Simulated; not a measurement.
## CH4BN, SMILES BN=C: the interaction energy of a dimer with the counterpoise correction, step by step

With the program's Python interface.

The cells in order, each with its output:

```python
import dft
```

```python
params = {
    "basis_set": "cc-pVDZ",
    "functional": "r2scan",
    "dispersion": "d4",
}
```

```python
FIRST = [
    ("B", (-0.9732, 0.2404, -0.6315)),
    ("N", (-0.1429, -0.7277, 0.0515)),
    ("C", (0.9177, -0.3879, 0.6313)),
    ("H", (-1.9401, -0.0603, -1.1783)),
    ("H", (-0.7289, 1.4244, -0.6805)),
    ("H", (1.5509, -1.1346, 1.1296)),
    ("H", (1.3168, 0.6457, 0.6777)),
]
SECOND = [
    ("B", (-0.1166, 3.8691, -1.6794)),
    ("N", (-0.7185, 4.3204, -0.4436)),
    ("C", (-0.3305, 3.8888, 0.6698)),
    ("H", (-0.4723, 4.2465, -2.7067)),
    ("H", (0.7961, 3.0769, -1.7361)),
    ("H", (-0.8083, 4.2232, 1.6007)),
    ("H", (0.4783, 3.145, 0.8194)),
]
```

```python
def energy(atoms, ghosts=()):
    molecule = dft.Crystal.molecule()
    for symbol, xyz in atoms:
        molecule = molecule.atom(symbol, xyz)
    calc = (
        molecule.calculation()
        .basis(gaussian=params["basis_set"])
        .functional(params["functional"], dispersion=params["dispersion"])
    )
    deck = calc.input()
    if ghosts:
        deck = deck.set(dft.key.basis.gaussian.ghost_atoms, [{"symbol": s, "position_ang": list(xyz)} for s, xyz in ghosts])
    return dft.Session.from_dict(deck).plan().execute().report["free_energy_ev"]
```

```python
# ghost atoms carry the functions of the partner
both = energy(FIRST + SECOND)
alone = energy(FIRST) + energy(SECOND)
ghosted = energy(FIRST, SECOND) + energy(SECOND, FIRST)
print(f"dimer {both:.6f} eV")
print(f"interaction, uncorrected   {23.060548 * (both - alone):8.3f} kcal/mol")
print(f"interaction, counterpoise  {23.060548 * (both - ghosted):8.3f} kcal/mol")
print(f"basis-set superposition    {23.060548 * (alone - ghosted):8.3f} kcal/mol")
```

    dimer -6530.325809 eV
    interaction, uncorrected      0.004 kcal/mol
    interaction, counterpoise     0.283 kcal/mol
    basis-set superposition       0.279 kcal/mol

Uncorrected it is 0.004 kcal/mol, with the counterpoise correction 0.283 kcal/mol; the difference, 0.28 kcal/mol, is the superposition error. In this basis both values are repulsive.

What to keep in mind:
- Total energies depend on the basis set; only differences at equal settings carry meaning.
- The dimer is a generated trial pose of unrelaxed monomers, not a minimum, so the figure is no binding energy, and the basis set is small.
- Finished in 23 s on 1 thread of Arm Neoverse V1 (shared host), peak memory 0.24 GiB.
